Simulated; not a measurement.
# TiB2: a trial structure relaxed

Aim: relax a trial structure of TiB2 and see where it ends.

Computed with an electronic-structure code (DFT PBE, scalar-relativistic, plane waves, PAW, unless a step's input says otherwise).

### Step 1. Starting point

Symmetry: Fd-3m, No. 227, cubic system. The conventional cell has a = 6.520 Å, b = 6.520 Å, c = 6.520 Å, α = 90.00°, β = 90.00°, γ = 90.00°. Ti (site symmetry -43m) is surrounded by 4 B at 1.41 Å. B (site symmetry -3m) is surrounded by 2 Ti at 1.41 Å.

As a file:

```cif
data_structure
_symmetry_space_group_name_H-M 'P 1'
_symmetry_Int_Tables_number 1
_cell_length_a 4.6105
_cell_length_b 4.6105
_cell_length_c 4.6105
_cell_angle_alpha 60.000
_cell_angle_beta 60.000
_cell_angle_gamma 60.000
_cell_volume 69.30
loop_
_atom_site_label
_atom_site_type_symbol
_atom_site_fract_x
_atom_site_fract_y
_atom_site_fract_z
_atom_site_occupancy
Ti1 Ti 0.75000 0.75000 0.75000 1
Ti2 Ti 0.50000 0.50000 0.50000 1
B1 B 0.62500 0.62500 0.62500 1
B2 B 0.62500 0.62500 0.12500 1
B3 B 0.62500 0.12500 0.62500 1
B4 B 0.12500 0.62500 0.62500 1
```

Recipe of the guess: random cell by space group and Wyckoff sites (Fd-3m, No. 227). Lengths come from tabulated atomic sizes and are only a guess.

### Step 2. A first look at the guess

input.yaml

```yaml
crystal:
  lattice:
    - [0.0, 3.26009731, 3.26009731]
    - [3.26009731, 0.0, 3.26009731]
    - [3.26009731, 3.26009731, 0.0]
  atoms:
    - { symbol: Ti, position: [0.75, 0.75, 0.75] }
    - { symbol: Ti, position: [0.5, 0.5, 0.5] }
    - { symbol: B, position: [0.625, 0.625, 0.625] }
    - { symbol: B, position: [0.625, 0.625, 0.125] }
    - { symbol: B, position: [0.625, 0.125, 0.625] }
    - { symbol: B, position: [0.125, 0.625, 0.625] }
basis:
  ecutwfc: 420
kpoints:
  mp_grid: { grid: [4, 4, 4] }
hamiltonian:
  xc: pbe
scf:
  occupations: { method: gaussian, width: 0.1 }
  lower_state_search: "off"
output:
  forces: true
  stress: true
  eigenvalues: true
```

Launch:

```
> dft run input.yaml --threads 1 --pin off --max-ram 2560MiB --backend cpu --events-out ev --progress --plain --runs-dir out
```

Log, cut to the lines that bear on the results:

```text
[...]
SCF converged after 7 iterations
Free energy (F): -5567.977517 eV
[...]
E sigma→0 (E₀):  -5567.967479 eV
Entropy (-TS):   -0.020077 eV (-3.346 meV/atom)
Fermi energy:    7.076057 eV
[...]
--- Forces (eV/Å), atoms counted from 1 ---
  atom   1  Ti    -0.00000000    -0.00000000    -0.00000000
  atom   2  Ti    -0.00000000     0.00000000    -0.00000000
  atom   3  B      0.00000000     0.00000000    -0.00000000
  atom   4  B      0.00000000     0.00000000    -0.00000000
  atom   5  B      0.00000000    -0.00000000     0.00000000
  atom   6  B      0.00000000    -0.00000000     0.00000000
[...]
--- Stress (GPa, compression-positive) ---
      163.789945       0.000000       0.000000
        0.000000     163.789945      -0.000000
       -0.000000      -0.000000     163.789945
  P = ⅓ Tr σ = 163.7899 GPa (1637.899 kbar)
--- Band table (eV; the first three rows and the last of 8) ---
  k-point 0: bands = ["-47.5698", "-47.3675", "-24.9503", "-24.9503", "-24.9503", "-24.5355", "-24.5355", "-24.5355", "1.0942", "2.5339", "2.5339", "3.7835", "3.7835", "3.7835", "5.6394", "5.6394", "5.6394", "10.0780", "10.0780", "12.1255", "12.1255", "12.1255", "13.6907", "13.7130"]
[...]
```

Wall time 2 s (1 thread of Intel Xeon at 2.70GHz, shared host); peak memory 0.34 GiB.

Read-out: pressure 163.8 GPa, largest force 0.00 eV/Å, gap on this mesh none (metal). A cheap, loose relaxation comes first.

### Step 3. Rough relaxation on the coarse mesh

Changes to input.yaml since step 2:

```diff
@@ -25 +25,6 @@
   eigenvalues: true
+relax:
+  adjacent_minimum: "off"
+  f_tol: 0.04
+  max_steps: 70
+  cell: { stress_tol: 0.4 }
```

Launch:

```
> dft run input.yaml --threads 1 --pin off --max-ram 2560MiB --backend cpu --events-out ev --progress --plain --runs-dir out
```

Log:

```text
Warning: RAYON_NUM_THREADS=1 ignored (pool sized by the plan → 1); use --threads N
Engine: dft, x86_64-unknown-linux-gnu
Pseudopotentials: kind: paw
Pseudopotential: Ti, paw, valence charge 12, recommended cutoff 420 eV (normal), Ti.paw
Pseudopotential: B, paw, valence charge 3, recommended cutoff 420 eV (normal), B.paw
Functional definition: PBE
  parameter kappa = 0.804
  parameter beta = 0.06672455060314922
  exchange = pbe_x(kappa = kappa, mu = beta*pi^2/3)
  correlation = pbe_c(beta = beta)
Crystal: 6 atoms, lattice volume = 69.298 Å³
Basis set: ecut = 420 eV, 1363 PW (Γ), exchange–correlation on 64×64×64 points (8 copies of the dense FFT grid, shifted against one another)
Bands: 24, of which v1, the nominal top of the filled ones, is band 18 counted from 1 (17 counted from 0)
Symmetry: 48 space group operations
Space group: Fd-3m (ITA 227), of the structure as read, at distance tolerance 4.1e-5 Å
k-points: 8 of 64
Non-local potential: Ti, projectors of the file, l = 0: 3, l = 1: 2, l = 2: 3, l = 3: 1
Non-local potential: B, projectors of the file, l = 0: 2, l = 1: 2, l = 2: 1
PAW form: soft (Blöchl's): semilocal exchange-correlation on the pseudo side does not see the compensation charge
PAW one-centre angular grid: Ti, 590 points (default); XC on 64 Gauss nodes
PAW one-centre angular grid: B, 110 points (default); XC on 64 Gauss nodes
Initial density: superposition of atomic densities (neutral atoms: chi_scale 0, normalization atom), corrected by the library's trained network
Initial wavefunctions: pseudopotential atomic-orbital guess
Functional: x = pbe(κ = 0.804, μ = 0.2195149727645171), c = pbe(β = 0.06672455060314922)
SCF iter   1: F=—  HF=-5569.689983 eV  |F-HF|=—  |Δ(HF+E_count)|=         —  Δρ=8.90e-2  dr2=7.72e0  ethr=1.77e-3  ⟨swp⟩=6.6  Hψ=994  notcnv=0
preconditioner: auto → LDOS  [insulator: Δε(μ)=0.518 eV  Ē_g=6.087 eV  σ=0.100 eV  W_gap=0.85  n_scr=14 (ndim 8)  ℏωp=19.9 eV  f_vac=0.217  D(μ)=3.50/eV (n_scr^D=26)  ε∞_Penn≈11.7  β→1.0]
SCF iter   2: F=—  HF=-5567.974674 eV  |F-HF|=—  |Δ(HF+E_count)|=    1.72e0  Δρ=4.07e-2  dr2=8.29e-1  ethr=1.77e-3  ⟨swp⟩=4.1  Hψ=564  notcnv=0  defer=10
SCF iter   3: F=—  HF=-5567.982100 eV  |F-HF|=—  |Δ(HF+E_count)|=   7.43e-3  Δρ=7.39e-3  dr2=5.85e-2  ethr=1.77e-3  ⟨swp⟩=3.8  Hψ=447  notcnv=0  defer=9
SCF iter   4: F=—  HF=-5567.977280 eV  |F-HF|=—  |Δ(HF+E_count)|=   4.82e-3  Δρ=9.94e-4  dr2=6.68e-4  ethr=1.63e-4  ⟨swp⟩=2.0  Hψ=313  notcnv=0  defer=9
SCF iter   5: F=—  HF=-5567.977526 eV  |F-HF|=—  |Δ(HF+E_count)|=   2.46e-4  Δρ=4.00e-4  dr2=9.65e-5  ethr=1.86e-6  ⟨swp⟩=2.1  Hψ=279  notcnv=0  defer=9
SCF iter   6: F=—  HF=-5567.977520 eV  |F-HF|=—  |Δ(HF+E_count)|=   6.49e-6  Δρ=1.51e-4  dr2=1.37e-5  ethr=2.68e-7  ⟨swp⟩=2.5  Hψ=276  notcnv=0  defer=9
SCF iter   7: F=-5567.977517 eV  HF=-5567.977517 eV  |F-HF|=1.23e-8  |Δ(HF+E_count)|=   2.77e-6  Δρ=8.65e-6  dr2=2.24e-8  ethr=2.78e-10  ⟨swp⟩=10.0  Hψ=1248  notcnv=0
SCF 1 converged in 7 iterations: F = -5567.977517 eV  dr2 = 2.24e-8
relax step   1: F+E_penalty+E_count = -5567.97751725 eV  Δ(F+E_penalty+E_count) = +0.000e0 eV  max|allowed force component| = 3.392e-17 eV/Å  Δτ_max = 0.0000 Å  P = +163.790 GPa  Ω = 69.298 Å³  (7 SCF iters, dr2 threshold 1.00e-7 eV, accepted)
Crystal: 6 atoms, lattice volume = 80.191 Å³
Basis set: ecut = 420 eV, 1471 PW (Γ), exchange–correlation on 64×64×64 points (8 copies of the dense FFT grid, shifted against one another)
Initial density: handed on by an earlier stage of this run
Initial wavefunctions: those handed on with the density
SCF iter   1: F=—  HF=-5578.341492 eV  |F-HF|=—  |Δ(HF+E_count)|=         —  Δρ=5.33e-2  dr2=3.86e0  ethr=3.10e-3  ⟨swp⟩=8.4  Hψ=956  notcnv=0
preconditioner: auto → LDOS  [insulator: Δε(μ)=0.452 eV  Ē_g=5.390 eV  σ=0.100 eV  W_gap=0.79  n_scr=14 (ndim 8)  ℏωp=18.5 eV  f_vac=0.216  D(μ)=3.11/eV (n_scr^D=26)  ε∞_Penn≈12.8  β→1.0]
SCF iter   2: F=—  HF=-5577.413828 eV  |F-HF|=—  |Δ(HF+E_count)|=   9.28e-1  Δρ=2.23e-2  dr2=2.31e-1  ethr=3.10e-3  ⟨swp⟩=3.5  Hψ=516  notcnv=0  defer=8
SCF iter   3: F=—  HF=-5577.471232 eV  |F-HF|=—  |Δ(HF+E_count)|=   5.74e-2  Δρ=7.28e-3  dr2=5.03e-2  ethr=6.40e-4  ⟨swp⟩=3.0  Hψ=387  notcnv=0  defer=8
SCF iter   4: F=—  HF=-5577.462136 eV  |F-HF|=—  |Δ(HF+E_count)|=   9.10e-3  Δρ=1.56e-3  dr2=2.46e-3  ethr=1.40e-4  ⟨swp⟩=2.0  Hψ=302  notcnv=0  defer=8
SCF iter   5: F=—  HF=-5577.461913 eV  |F-HF|=—  |Δ(HF+E_count)|=   2.23e-4  Δρ=2.57e-4  dr2=6.03e-5  ethr=6.83e-6  ⟨swp⟩=2.1  Hψ=270  notcnv=0  defer=8
SCF iter   6: F=—  HF=-5577.461927 eV  |F-HF|=—  |Δ(HF+E_count)|=   1.44e-5  Δρ=3.75e-5  dr2=4.82e-7  ethr=1.67e-9  ⟨swp⟩=9.4  Hψ=1234  notcnv=0
SCF iter   7: F=-5577.461927 eV  HF=-5577.461927 eV  |F-HF|=9.81e-8  |Δ(HF+E_count)|=   1.02e-7  Δρ=1.37e-5  dr2=1.05e-7  ethr=1.34e-9  ⟨swp⟩=3.6  Hψ=811  notcnv=0
SCF 2 converged in 7 iterations: F = -5577.461927 eV  dr2 = 1.05e-7
relax step   2: F+E_penalty+E_count = -5577.46192721 eV  Δ(F+E_penalty+E_count) = -9.484e0 eV  max|allowed force component| = 7.247e-17 eV/Å  Δτ_max = 0.0000 Å  P = +118.067 GPa  Ω = 80.191 Å³  energy of the carried Pulay correction = -1.432e-2 eV  (7 SCF iters, dr2 threshold 6.00e-7 eV, accepted)
Crystal: 6 atoms, lattice volume = 91.888 Å³
Basis set: ecut = 420 eV, 1807 PW (Γ), exchange–correlation on 64×64×64 points (8 copies of the dense FFT grid, shifted against one another)
SCF iter   1: F=—  HF=-5585.239914 eV  |F-HF|=—  |Δ(HF+E_count)|=         —  Δρ=3.63e-2  dr2=2.20e0  ethr=3.10e-3  ⟨swp⟩=8.2  Hψ=981  notcnv=0
preconditioner: auto → LDOS  [insulator: Δε(μ)=0.387 eV  Ē_g=4.848 eV  σ=0.100 eV  W_gap=0.79  n_scr=14 (ndim 8)  ℏωp=17.3 eV  f_vac=0.233  D(μ)=3.05/eV (n_scr^D=14)  ε∞_Penn≈13.8  β→1.0]
SCF iter   2: F=—  HF=-5584.750658 eV  |F-HF|=—  |Δ(HF+E_count)|=   4.89e-1  Δρ=2.16e-2  dr2=3.65e-1  ethr=3.10e-3  ⟨swp⟩=3.9  Hψ=523  notcnv=0  defer=7
SCF iter   3: F=—  HF=-5584.740330 eV  |F-HF|=—  |Δ(HF+E_count)|=   1.03e-2  Δρ=4.85e-3  dr2=2.68e-2  ethr=1.01e-3  ⟨swp⟩=3.8  Hψ=410  notcnv=0  defer=7
SCF iter   4: F=—  HF=-5584.736089 eV  |F-HF|=—  |Δ(HF+E_count)|=   4.24e-3  Δρ=1.01e-3  dr2=9.25e-4  ethr=7.43e-5  ⟨swp⟩=2.0  Hψ=287  notcnv=0  defer=7
SCF iter   5: F=—  HF=-5584.736198 eV  |F-HF|=—  |Δ(HF+E_count)|=   1.09e-4  Δρ=1.69e-4  dr2=2.62e-5  ethr=2.57e-6  ⟨swp⟩=2.4  Hψ=289  notcnv=0  defer=7
SCF iter   6: F=—  HF=-5584.736210 eV  |F-HF|=—  |Δ(HF+E_count)|=   1.21e-5  Δρ=1.50e-5  dr2=1.27e-7  ethr=1.67e-9  ⟨swp⟩=8.4  Hψ=1167  notcnv=0
SCF iter   7: F=-5584.736210 eV  HF=-5584.736210 eV  |F-HF|=8.86e-9  |Δ(HF+E_count)|=   8.90e-9  Δρ=4.22e-6  dr2=1.23e-8  ethr=3.54e-10  ⟨swp⟩=2.0  Hψ=634  notcnv=0
SCF 3 converged in 7 iterations: F = -5584.736210 eV  dr2 = 1.23e-8
relax step   3: F+E_penalty+E_count = -5584.73621046 eV  Δ(F+E_penalty+E_count) = -7.274e0 eV  max|allowed force component| = 2.467e-17 eV/Å  Δτ_max = 0.0000 Å  P = +83.657 GPa  Ω = 91.888 Å³  energy of the carried Pulay correction = -2.757e-2 eV  (7 SCF iters, dr2 threshold 6.00e-7 eV, accepted)
[... from here on, the SCF cycles and remarks between the steps are left out ...]
relax step   4: F+E_penalty+E_count = -5590.28792936 eV  Δ(F+E_penalty+E_count) = -5.552e0 eV  max|allowed force component| = 2.433e-18 eV/Å  Δτ_max = 0.0000 Å  P = +57.325 GPa  Ω = 104.671 Å³  energy of the carried Pulay correction = -4.005e-2 eV  (6 SCF iters, dr2 threshold 6.00e-7 eV, accepted)
relax step   5: F+E_penalty+E_count = -5594.30974306 eV  Δ(F+E_penalty+E_count) = -4.022e0 eV  max|allowed force component| = 1.465e-17 eV/Å  Δτ_max = 0.0000 Å  P = +36.592 GPa  Ω = 118.588 Å³  energy of the carried Pulay correction = -5.178e-2 eV  (7 SCF iters, dr2 threshold 6.00e-7 eV, accepted)
relax step   6: F+E_penalty+E_count = -5596.91550574 eV  Δ(F+E_penalty+E_count) = -2.606e0 eV  max|allowed force component| = 1.735e-17 eV/Å  Δτ_max = 0.0000 Å  P = +19.719 GPa  Ω = 133.687 Å³  energy of the carried Pulay correction = -6.276e-2 eV  (7 SCF iters, dr2 threshold 6.00e-7 eV, accepted)
relax step   7: F+E_penalty+E_count = -5598.25746475 eV  Δ(F+E_penalty+E_count) = -1.342e0 eV  max|allowed force component| = 4.163e-17 eV/Å  Δτ_max = 0.0000 Å  P = +7.839 GPa  Ω = 150.016 Å³  energy of the carried Pulay correction = -7.303e-2 eV  (9 SCF iters, dr2 threshold 6.00e-7 eV, accepted)
relax step   8: F+E_penalty+E_count = -5598.44606983 eV  Δ(F+E_penalty+E_count) = -1.886e-1 eV  max|allowed force component| = 3.701e-17 eV/Å  Δτ_max = 0.0000 Å  P = -3.972 GPa  Ω = 168.092 Å³  energy of the carried Pulay correction = -8.286e-2 eV  (9 SCF iters, dr2 threshold 6.00e-7 eV, accepted)
relax step   9: F+E_penalty+E_count = -5598.52894470 eV  Δ(F+E_penalty+E_count) = -8.287e-2 eV  max|allowed force component| = 5.011e-17 eV/Å  Δτ_max = 0.0000 Å  P = +0.075 GPa  Ω = 161.547 Å³  energy of the carried Pulay correction = -7.947e-2 eV  (8 SCF iters, dr2 threshold 6.00e-7 eV, accepted)
relax step  10: F+E_penalty+E_count = -5601.91456289 eV  Δ(F+E_penalty+E_count) = -3.386e0 eV  max|allowed force component| = 2.776e-17 eV/Å  Δτ_max = 0.0000 Å  P = +18.030 GPa  Ω = 161.547 Å³  stress off target by 1.80e1 GPa  SCF on the basis re-selected at this cell (its energy is not comparable with the rows above)  (11 SCF iters)
relax step  11: F+E_penalty+E_count = -5603.75758125 eV  Δ(F+E_penalty+E_count) = -1.843e0 eV  max|allowed force component| = 9.830e-18 eV/Å  Δτ_max = 0.0000 Å  P = +13.091 GPa  Ω = 180.520 Å³  energy of the carried Pulay correction = -8.648e-3 eV  (8 SCF iters, dr2 threshold 6.00e-7 eV, accepted)
relax step  12: F+E_penalty+E_count = -5605.04383684 eV  Δ(F+E_penalty+E_count) = -1.286e0 eV  max|allowed force component| = 1.060e-17 eV/Å  Δτ_max = 0.0000 Å  P = +8.038 GPa  Ω = 200.396 Å³  energy of the carried Pulay correction = -2.012e-2 eV  (8 SCF iters, dr2 threshold 6.00e-7 eV, accepted)
relax step  13: F+E_penalty+E_count = -5605.82399975 eV  Δ(F+E_penalty+E_count) = -7.802e-1 eV  max|allowed force component| = 6.108e-18 eV/Å  Δτ_max = 0.0000 Å  P = +3.889 GPa  Ω = 222.005 Å³  energy of the carried Pulay correction = -3.063e-2 eV  (7 SCF iters, dr2 threshold 6.00e-7 eV, accepted)
relax step  14: F+E_penalty+E_count = -5606.12217546 eV  Δ(F+E_penalty+E_count) = -2.982e-1 eV  max|allowed force component| = 1.156e-17 eV/Å  Δτ_max = 0.0000 Å  P = +0.587 GPa  Ω = 244.766 Å³  energy of the carried Pulay correction = -3.999e-2 eV  (6 SCF iters, dr2 threshold 6.00e-7 eV, accepted)
relax step  15: F+E_penalty+E_count = -5606.12908161 eV  Δ(F+E_penalty+E_count) = -6.906e-3 eV  max|allowed force component| = 9.252e-18 eV/Å  Δτ_max = 0.0000 Å  P = +0.024 GPa  Ω = 249.311 Å³  energy of the carried Pulay correction = -4.169e-2 eV  (5 SCF iters, dr2 threshold 6.00e-7 eV, accepted)
relax step  16: F+E_penalty+E_count = -5606.34589232 eV  Δ(F+E_penalty+E_count) = -2.168e-1 eV  max|allowed force component| = 2.120e-17 eV/Å  Δτ_max = 0.0000 Å  P = +1.139 GPa  Ω = 249.311 Å³  stress off target by 1.14e0 GPa  SCF on the basis re-selected at this cell (its energy is not comparable with the rows above)  (9 SCF iters)
relax step  17: F+E_penalty+E_count = -5606.38745040 eV  Δ(F+E_penalty+E_count) = -4.156e-2 eV  max|allowed force component| = 2.621e-17 eV/Å  Δτ_max = 0.0000 Å  P = +0.355 GPa  Ω = 258.747 Å³  energy of the carried Pulay correction = -1.793e-3 eV  (8 SCF iters, dr2 threshold 6.00e-7 eV, accepted)
iter 1 solved again at ethr=4.15e-8 eV; its pass at ethr=3.10e-3 eV (dr2=1.50e-5 eV) is discarded
SCF iter   1: F=—  HF=-5606.386332 eV  |F-HF|=—  |Δ(HF+E_count)|=         —  Δρ=9.55e-5  dr2=1.19e-5  ethr=4.15e-8  ⟨swp⟩=3.5  Hψ=1420  notcnv=0
preconditioner: auto → LDOS  [metal: Δε(μ)=0.034 eV  Ē_g=3.034 eV  σ=0.100 eV  W_gap=0.19  n_scr=26 (ndim 8)  ℏωp=10.3 eV  f_vac=0.379  D(μ)=17.87/eV (n_scr^D=180)  β→1.0]
SCF iter   2: F=—  HF=-5606.389182 eV  |F-HF|=—  |Δ(HF+E_count)|=   2.85e-3  Δρ=3.68e-5  dr2=8.70e-6  ethr=3.32e-8  ⟨swp⟩=3.5  Hψ=321  notcnv=0
SCF iter   3: F=—  HF=-5606.389117 eV  |F-HF|=—  |Δ(HF+E_count)|=   6.50e-5  Δρ=1.45e-5  dr2=1.77e-6  ethr=2.42e-8  ⟨swp⟩=2.0  Hψ=218  notcnv=0
SCF iter   4: F=—  HF=-5606.389127 eV  |F-HF|=—  |Δ(HF+E_count)|=   9.54e-6  Δρ=7.01e-6  dr2=4.84e-7  ethr=4.90e-9  ⟨swp⟩=2.1  Hψ=261  notcnv=0
SCF iter   5: F=—  HF=-5606.389135 eV  |F-HF|=—  |Δ(HF+E_count)|=   8.90e-6  Δρ=1.36e-6  dr2=2.80e-8  ethr=1.34e-9  ⟨swp⟩=2.0  Hψ=273  notcnv=0
SCF iter   6: F=-5606.389135 eV  HF=-5606.389135 eV  |F-HF|=5.12e-10  |Δ(HF+E_count)|=   3.98e-8  Δρ=5.37e-7  dr2=2.23e-9  ethr=1.07e-11  ⟨swp⟩=3.2  Hψ=696  notcnv=0
SCF 18 converged in 6 iterations: F = -5606.389135 eV  dr2 = 2.23e-9
relax step  18: F+E_penalty+E_count = -5606.38913546 eV  Δ(F+E_penalty+E_count) = -1.685e-3 eV  max|allowed force component| = 5.156e-18 eV/Å  Δτ_max = 0.0000 Å  P = +0.352 GPa  Ω = 258.747 Å³  stress off target by 3.52e-1 GPa  SCF on the basis re-selected at this cell (its energy is not comparable with the rows above)  (6 SCF iters)
basis re-selected at this cell: Δ(F+E_penalty+E_count) = -1.685e-3 eV, ΔP = -0.004 GPa vs the last step (what re-selecting the basis moved, of the pressure what is left beyond the Pulay correction that the steps carried, after the strain that the cell walked since its last selection, with what the two solves' SCF thresholds leave and, on support functions, any second-order correction that the steps lacked; it is no measure of the basis error at this ecutwfc). This SCF's stress stands 3.52e-1 GPa from its target on what of the cell is left free (relax.cell.stress_tol is 4.00e-1 GPa) and its largest allowed force component is 5.16e-18 eV/Å (relax.f_tol is 4.00e-2 eV/Å): within both
SCF converged after 6 iterations
Free energy (F): -5606.389135 eV
Harris-Foulkes:  -5606.389135 eV  (|F-HF|=5.12e-10)
Internal energy: -5606.299667 eV  (E = F + TS)
E sigma→0 (E₀):  -5606.344401 eV
Entropy (-TS):   -0.089468 eV (-14.911 meV/atom)
Fermi energy:    -0.981644 eV
--- Per-component energies (eV) ---
  E_band       = -682.935793
  E_kinetic    = 701.623161
  E_local      = -4425.940378  (includes V_loc(G=0)·N_el)
  E_nonlocal   = 78.249111
  E_hartree    = 1844.567129
  E_xc         = -305.331278
  E_vxc        = -371.650425  (∫ρ·V_xc dr)
  E_paw        = -2410.442229  (= ΣΔE_a)
  E_vpaw       = -354.348484  (= ΣTr[D̂ρ^β])
  E_aug_tail   = 0.000242  (compensation charges beyond the density's cutoff)
  E_ewald      = -1089.025425
  E_smearing   = -0.089468  (= −TS)
  E_closure    = -0.000000  (closes the sum)
  Σ components = -5606.389135   (vs F -5606.389135, Δ=0.00e0)
--- Forces (eV/Å), atoms counted from 1 ---
  atom   1  Ti     0.00000000     0.00000000    -0.00000000
  atom   2  Ti    -0.00000000    -0.00000000     0.00000000
  atom   3  B      0.00000000    -0.00000000    -0.00000000
  atom   4  B      0.00000000    -0.00000000     0.00000000
  atom   5  B      0.00000000    -0.00000000     0.00000000
  atom   6  B      0.00000000    -0.00000000    -0.00000000
  max |Σ_I F_I| component: 1.16e-18 eV/Å
--- Stress (GPa, compression-positive) ---
        0.351529       0.000000       0.000000
        0.000000       0.351529      -0.000000
        0.000000       0.000000       0.351529
  P = ⅓ Tr σ = 0.3515 GPa (3.515 kbar)
--- Band table (eV; the first three rows and the last of 8) ---
  k-point 0: bands = ["-56.6253", "-56.6252", "-32.9369", "-32.9369", "-32.9369", "-32.9366", "-32.9366", "-32.9366", "-6.7730", "-5.2873", "-5.2873", "-5.2873", "-2.3165", "-1.3363", "-1.3363", "-1.1622", "-1.1622", "-1.1622", "-0.6280", "-0.6280", "-0.6280", "1.1551", "1.1551", "1.7386"]
  k-point 1: bands = ["-56.6253", "-56.6252", "-32.9371", "-32.9369", "-32.9369", "-32.9366", "-32.9366", "-32.9363", "-6.6539", "-5.5148", "-5.2910", "-5.2910", "-2.0998", "-1.2887", "-1.2887", "-1.2053", "-1.1057", "-1.1057", "-0.8281", "-0.6057", "-0.6057", "0.7440", "0.7440", "1.4558"]
  k-point 2: bands = ["-56.6253", "-56.6252", "-32.9372", "-32.9369", "-32.9369", "-32.9366", "-32.9366", "-32.9362", "-6.4763", "-5.7891", "-5.2946", "-5.2946", "-1.8472", "-1.2781", "-1.2781", "-1.2533", "-1.0495", "-0.9878", "-0.9878", "-0.5533", "-0.5533", "0.3295", "0.3295", "1.4218"]
  k-point 7: bands = ["-56.6253", "-56.6253", "-32.9372", "-32.9372", "-32.9367", "-32.9367", "-32.9363", "-32.9363", "-6.1535", "-6.1535", "-5.3070", "-5.3070", "-1.5131", "-1.5131", "-1.2503", "-1.2503", "-1.0300", "-1.0300", "-0.7964", "-0.7964", "-0.1169", "-0.1169", "0.4660", "0.4660"]
--- Relaxed structure (15 steps of the walk, 15 accepted, 3 SCFs on fresh bases) ---
  F+E_penalty+E_count = -5606.38913546 eV   max|allowed force component| = 5.156e-18 eV/Å   (the final SCF, on the basis selected at the relaxed cell)
  cell:  # Å, volume = 258.7472 Å³
    - [-2.3545301211482797e-33, 5.057647348641876, 5.057647348641876]
    - [5.057647348641876, -3.87456218906658e-33, 5.057647348641876]
    - [5.057647348641876, 5.057647348641876, -1.3757504488818093e-33]
  atoms:
    - { symbol: Ti, position: [0.75, 0.75, 0.75] }
    - { symbol: Ti, position: [0.5, 0.5, 0.5] }
    - { symbol: B, position: [0.625, 0.625, 0.625] }
    - { symbol: B, position: [0.625, 0.625, 0.12499999999999989] }
    - { symbol: B, position: [0.625, 0.12499999999999989, 0.625] }
    - { symbol: B, position: [0.12499999999999989, 0.625, 0.625] }
```

Run time: 55 s. Hardware: 1 thread of Intel Xeon at 2.70GHz, shared host; peak memory 0.49 GiB.

Relaxation path:

```csv
step,E - E(step 1) (eV/cell),largest force component (eV/Å),pressure (GPa),volume (Å³)
1,0.0000,0.0000,163.79,69.30
2,-9.4844,0.0000,118.07,80.19
3,-16.7587,0.0000,83.66,91.89
4,-22.3104,0.0000,57.33,104.67
5,-26.3322,0.0000,36.59,118.59
6,-28.9380,0.0000,19.72,133.69
7,-30.2799,0.0000,7.84,150.02
8,-30.4686,0.0000,-3.97,168.09
9,-30.5514,0.0000,0.08,161.55
10,-33.9370,0.0000,18.03,161.55
11,-35.7801,0.0000,13.09,180.52
12,-37.0663,0.0000,8.04,200.40
13,-37.8465,0.0000,3.89,222.01
14,-38.1447,0.0000,0.59,244.77
15,-38.1516,0.0000,0.02,249.31
16,-38.3684,0.0000,1.14,249.31
17,-38.4099,0.0000,0.36,258.75
18,-38.4116,0.0000,0.35,258.75
```

Step 1 is the start. Steps 10, 16, 18 each repeat the geometry before them on a plane-wave basis chosen anew, so the energy can jump there without any move.

Lengths and angles in the start's conventional setting:

|  | before | after | change |
| --- | --- | --- | --- |
| a (Å) | 6.520 | 10.115 | +55.1 % |
| b (Å) | 6.520 | 10.115 | +55.1 % |
| c (Å) | 6.520 | 10.115 | +55.1 % |
| volume (Å³/atom) | 11.55 | 43.12 | +273.4 % |
| shortest distance (Å) | 1.412 | 2.190 | +55.1 % |
| space group (0.01 Å) | Fd-3m | Fd-3m | same |

Forces and stress were held to the start's 48 operations: a distortion of lower symmetry was not tested.

(Part 1 of 2 ends here.)
